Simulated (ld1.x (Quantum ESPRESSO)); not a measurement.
# How the scale of all radii shapes an ultrasoft potential for O, part 2 of 2

One potential is built and tested. Then the scale of all radii is changed, to learn what it costs or gains.

ld1.x (Quantum ESPRESSO) 7.5; first potential PBEsol, scalar-relativistic. Step numbers count through all parts.

**5. Cutoff and ghost test in a Bessel basis**

This step uses the generator's waves and projectors in a separate script. Basis: spherical Bessel functions vanishing at 20 bohr, q² up to the cutoff; potential fixed at the reference.

All-electron valence levels (Ry): 2s -1.7499, 2p -0.6596. The lowest levels of each channel (Ry) by cutoff; the last column sums, over occupied levels, occupation times the distance from the level at 400 Ry. A positive value at high cutoff is not a bound level.

| cutoff (Ry) | s #1 | p #1 | d #1 | f #1 | Σ f·Δε (mRy) |
| --- | --- | --- | --- | --- | --- |
| 8 | -1.6587 | -0.2281 | 0.0794 | 0.1207 | 1908.7 |
| 12 | -1.6928 | -0.5589 | 0.0794 | 0.1207 | 517.1 |
| 21 | -1.6979 | -0.6580 | 0.0794 | 0.1207 | 110.9 |
| 30 | -1.7134 | -0.6594 | 0.0794 | 0.1207 | 74.1 |
| 45 | -1.7393 | -0.6596 | 0.0794 | 0.1207 | 21.5 |
| 55 | -1.7468 | -0.6596 | 0.0794 | 0.1207 | 6.5 |
| 80 | -1.7496 | -0.6596 | 0.0794 | 0.1207 | 0.7 |
| 100 | -1.7496 | -0.6596 | 0.0794 | 0.1207 | 0.6 |
| 400 | -1.7500 | -0.6596 | 0.0794 | 0.1207 | 0.0 |

The sum stays within 10 mRy from 55 Ry and within 1 mRy from 80 Ry. The sum leaves out empty levels, which can need more. Ghost test: no level below the all-electron spectrum of its channel (s, p, d, f tested).

**6. Changed: scale of all radii = 0.82**

O.in

```
 &input
   title='O', zed=8., rel=1, dft='PBESOL', iswitch=3,
   config='[He] 2s2 2p4',
   nld=2, rlderiv=1.60, eminld=-4.0, emaxld=5.0, deld=0.02
 /
 &inputp
   pseudotype=3, tm=.true., lloc=-1, rcloc=1.40,
   nlcc=.true., rcore=0.50,
   which_augfun='PSQ', rmatch_augfun=0.66,
   file_pseudopw='O.UPF', file_wfcaegen='ae.wfc', file_wfcncgen='nc.wfc', file_beta='beta', file_chi='chi', file_wfcusgen='us.wfc'
 /
4
2S  1  0   2.00   0.00  0.58  0.62  0.0
2S  1  0   0.00   2.35  0.58  0.62  0.0
2P  2  1   4.00   0.00  1.20  1.48  0.0
2P  2  1   0.00   2.80  1.20  1.48  0.0
 &test
   configts(1)='2s2 2p4'
 /
```

Command:

```bash
$ ld1.x < O.in > O.out
```

The output, O.out (without the banner and most projector matrices):

```text
     Program LD1 v.7.5
     [... all-electron run as in step 2 ...]


     --------------------- Generating US pseudopotential ---------------------

      Generating local potential from pseudized AE potential:
      Matching radius rcloc =   1.4000

      Local pseudo, rcloc= 1.413 Estimated cut-off energy=    12.35 Ry

      Computing core charge for nlcc:

       r > 0.50 : true rho core
       r < 0.50 : rho core = a sin(br)/r    a=   2.35  b=   5.42

      Integrated core pseudo-charge :   0.28
      Wfc-us  2S rcutus= 0.619  Estimated cut-off energy=   106.35 Ry
      Wfc-us  2S rcutus= 0.619  Estimated cut-off energy=   111.52 Ry
      Wfc-us  2P rcutus= 1.485  Estimated cut-off energy=    35.61 Ry
      Wfc-us  2P rcutus= 1.485  Estimated cut-off energy=    70.51 Ry

     Q pseudized with Bessel functions
     Expected ecutrho=     714.8384 due to l1=  1   l2=  1

     ------------------- End of pseudopotential generation -------------------

     [... all-electron run as in step 2 ...]


     Computing logarithmic derivative in   1.59094
     Computing logarithmic derivative in   1.59094
     Computing the partial wave expansion
     R is outside the sphere for l=    0 j= 0.00
     R is outside the sphere for l=    0 j= 0.00
     R is outside the sphere for l=    1 j= 0.00
     R is outside the sphere for l=    1 j= 0.00

     ---------------------- Testing the pseudopotential ----------------------

     O
     scalar relativistic calculation

     atomic number is  8.00   valence charge is  6.00
     dft =PBESOL   lsd =0 sic =0 latt =0  beta=0.20 tr2=1.0E-14
     mesh =1095 r(mesh) =  99.04343 xmin = -7.00 dx = 0.01250

     n l     nl             e AE (Ry)        e PS (Ry)    De AE-PS (Ry)
     1 0     2S   1( 2.00)       -1.74989       -1.74989        0.00000
     2 1     2P   1( 4.00)       -0.65958       -0.65958        0.00000

     eps = 2.8E-17  iter =  4

     Etot =    -149.497955 Ry,     -74.748978 Ha,   -2034.023303 eV
     Etotps =   -31.963154 Ry,     -15.981577 Ha,    -434.880870 eV

     Ekin =      13.794713 Ry,       6.897357 Ha,     187.686635 eV
     Encl =     -66.828694 Ry,     -33.414347 Ha,    -909.250708 eV
     Ehrt =      27.301435 Ry,      13.650718 Ha,     371.454949 eV
     Ecxc =      -6.974595 Ry,      -3.487297 Ha,     -94.894198 eV
     (Ecc =      -0.362142 Ry,      -0.181071 Ha,      -4.927197 eV)
     Epseu=       0.743986 Ry,       0.371993 Ha,      10.122452 eV

     ---------------------- End of pseudopotential test ----------------------
```

It took 0.69 s on 1 thread, shared host. This counts the later configuration tests of the new file too.

The test run was repeated on this file; only its results are given.

Excitation and ionisation energies from 2s2 2p4, with the error of the potential.

```tsv
valence configuration	charge	ΔE all-electron (eV)	error AE − PS (meV)
2s2 2p3	+1	16.360	+16
2s2 2p2	+2	49.837	+67
2s2 2p1	+3	103.544	+83
2s1 2p5	0	14.855	+2.9
2s2 2p4.3	-0.3	-2.107	+0.9
2s2 2p0	+4	180.189	-61
2s0 2p6	0	29.748	+13
```

Against the first potential, the loose cutoff goes from 55 Ry to 90 Ry, the largest error in the tests that it solved is +83 meV (2s2 2p1) and there is no bound ghost.

**7. Now with scale of all radii = 1.38**

O.in

```
 &input
   title='O', zed=8., rel=1, dft='PBESOL', iswitch=3,
   config='[He] 2s2 2p4',
   nld=2, rlderiv=2.70, eminld=-4.0, emaxld=5.0, deld=0.02
 /
 &inputp
   pseudotype=3, tm=.true., lloc=-1, rcloc=2.34,
   nlcc=.true., rcore=0.50,
   which_augfun='PSQ', rmatch_augfun=1.10,
   file_pseudopw='O.UPF', file_wfcaegen='ae.wfc', file_wfcncgen='nc.wfc', file_beta='beta', file_chi='chi', file_wfcusgen='us.wfc'
 /
4
2S  1  0   2.00   0.00  0.96  1.04  0.0
2S  1  0   0.00   2.35  0.96  1.04  0.0
2P  2  1   4.00   0.00  2.00  2.48  0.0
2P  2  1   0.00   2.80  2.00  2.48  0.0
 &test
   configts(1)='2s2 2p4'
 /
```

Command:

```bash
$ ld1.x < O.in > O.out
```

What the program wrote to O.out (without the banner and most projector matrices):

```text
     Program LD1 v.7.5
     [... all-electron run as in step 2 ...]


     --------------------- Generating US pseudopotential ---------------------

      Generating local potential from pseudized AE potential:
      Matching radius rcloc =   2.3400

      Local pseudo, rcloc= 2.329 Estimated cut-off energy=     4.60 Ry

      Computing core charge for nlcc:

       r > 0.50 : true rho core
       r < 0.50 : rho core = a sin(br)/r    a=   2.35  b=   5.42

      Integrated core pseudo-charge :   0.28
      Wfc-us  2S rcutus= 1.047  Estimated cut-off energy=    42.16 Ry
      Wfc-us  2S rcutus= 1.047  Estimated cut-off energy=    54.74 Ry
      Wfc-us  2P rcutus= 2.511  Estimated cut-off energy=    13.09 Ry
      Wfc-us  2P rcutus= 2.511  Estimated cut-off energy=    14.18 Ry

     Q pseudized with Bessel functions
     Expected ecutrho=     407.9832 due to l1=  0   l2=  0

     ------------------- End of pseudopotential generation -------------------

     [... all-electron run as in step 2 ...]


     Computing logarithmic derivative in   2.68943
     Computing logarithmic derivative in   2.68943
     Computing the partial wave expansion
     R is outside the sphere for l=    0 j= 0.00
     R is outside the sphere for l=    0 j= 0.00
     R is outside the sphere for l=    1 j= 0.00
     R is outside the sphere for l=    1 j= 0.00

     ---------------------- Testing the pseudopotential ----------------------

     O
     scalar relativistic calculation

     atomic number is  8.00   valence charge is  6.00
     dft =PBESOL   lsd =0 sic =0 latt =0  beta=0.20 tr2=1.0E-14
     mesh =1095 r(mesh) =  99.04343 xmin = -7.00 dx = 0.01250

     n l     nl             e AE (Ry)        e PS (Ry)    De AE-PS (Ry)
     1 0     2S   1( 2.00)       -1.74989       -1.74989       -0.00000
     2 1     2P   1( 4.00)       -0.65958       -0.65958        0.00000

     eps = 2.4E-15  iter =  3

     Etot =    -149.497955 Ry,     -74.748978 Ha,   -2034.023303 eV
     Etotps =   -31.967873 Ry,     -15.983937 Ha,    -434.945077 eV

     Ekin =       6.855299 Ry,       3.427649 Ha,      93.271091 eV
     Encl =     -57.251433 Ry,     -28.625717 Ha,    -778.945433 eV
     Ehrt =      27.304283 Ry,      13.652142 Ha,     371.493699 eV
     Ecxc =      -6.976555 Ry,      -3.488277 Ha,     -94.920862 eV
     (Ecc =      -0.362142 Ry,      -0.181071 Ha,      -4.927197 eV)
     Epseu=      -1.899467 Ry,      -0.949734 Ha,     -25.843571 eV

     ---------------------- End of pseudopotential test ----------------------
```

It took 0.49 s on 1 thread, shared host. (Generation and the later configuration tests together.)

The new file went through the configuration test as well (its log is not shown).

5 tests gave no usable energy difference (2s2 2p1; 2s1 2p5; 2s2 2p4.3; 2s2 2p0; others); the test run stopped with "negative rho".

The tests as a table, with energies relative to 2s2 2p4. A star marks tests that logged a warning.

| valence configuration | charge | ΔE all-electron (eV) | error AE − PS (meV) |
| --- | --- | --- | --- |
| 2s2 2p3 | +1 | 16.360 | +13 |
| 2s2 2p2 * | +2 | 49.837 | +31 |

Compared with the first run, the loose cutoff goes from 55 Ry to 21 Ry, the largest error in the tests that it solved is +31 meV (2s2 2p2) and there is no bound ghost.

**8. Comparison**

What follows sums up all 2 parts.

Cutoffs, loose and tight: the cutoffs (Ry, on a coarse ladder) from which the occupation-weighted sum of valence levels, in a spherical-Bessel basis at the reference potential, stays within 10 and 1 mRy of its value at 400 Ry; empty and scattering waves don't count. The number of plane waves in a given cell goes as the cutoff to the power 3/2; it is given for the loose cutoff, relative to the first potential. Test errors are all-electron less pseudo. The phase difference is the largest within 1 Ry of zero, over the channels with partial waves. A dash means not determined. 7 further runs were made in the same way; their inputs and logs are not shown.

| scale of all radii | outcome | cutoff, loose | cutoff, tight | plane waves, relative | bound ghosts | largest test error (meV) | phase difference near zero (rad) | lowest overlap eigenvalue (Bessel basis) |
| --- | --- | --- | --- | --- | --- | --- | --- | --- |
| 0.75 | failed: chargeps: negative rho | – | – | – | – | – | – | – |
| 0.82 | generated | 90 Ry | 140 Ry | 2.09 | none | +83 | 0.000 | 0.365 |
| 0.92 | generated | 70 Ry | 100 Ry | 1.44 | none | +140 | 0.000 | 0.260 |
| 0.96 | generated | 60 Ry | 90 Ry | 1.14 | none | +267 (2 tests unsolved) | 0.000 | 0.073 |
| 1 (first) | generated | 55 Ry | 80 Ry | 1.00 | none | -85 (2 tests unsolved) | 0.004 | 0.076 |
| 1.09 | generated, overlap not positive | – | – | – | not determined | -105 (2 tests unsolved) | 0.009 | -1.716 |
| 1.14 | generated, overlap not positive | – | – | – | not determined | -4.7 (6 tests unsolved) | 0.019 | -3.135 |
| 1.22 | generated, overlap not positive | – | – | – | not determined | +4190 | 0.032 | -0.788 |
| 1.29 | generated | 18 Ry | 30 Ry | 0.19 | none | -100 | 0.113 | 0.724 |
| 1.38 | generated | 21 Ry | 40 Ry | 0.24 | none | +31 (5 tests unsolved) | 0.029 | 0.746 |

What this shows: As the scale of all radii grows from 0.82 to 1.38, the loose cutoff falls from 90 Ry to 21 Ry. The largest test error shows no steady trend; it lies between 83 meV and 4190 meV. Runs with unsolved tests are left out of that trend. The overlap operator is not positive at 1.09, 1.14, 1.22. 

The first potential by itself. The worst unpolarised test, 2s2 2p1, is off by 85 meV on 103.5 eV; by total energies transferability rates as fair where solved. That test lies far up in energy; among those under 40 eV, nearer to bonding, the largest error is 4.7 meV. Freezing the core alone would shift it much less, so the error comes from the pseudisation. The test run broke off, so later configurations gave nothing; the verdict rests on few tests. The potential is of middling hardness: the looser tolerance needs 55 Ry. The slowest occupied level is 2s: taken alone it needs 70 Ry to come within 1 mRy, against 25 Ry for 2p.
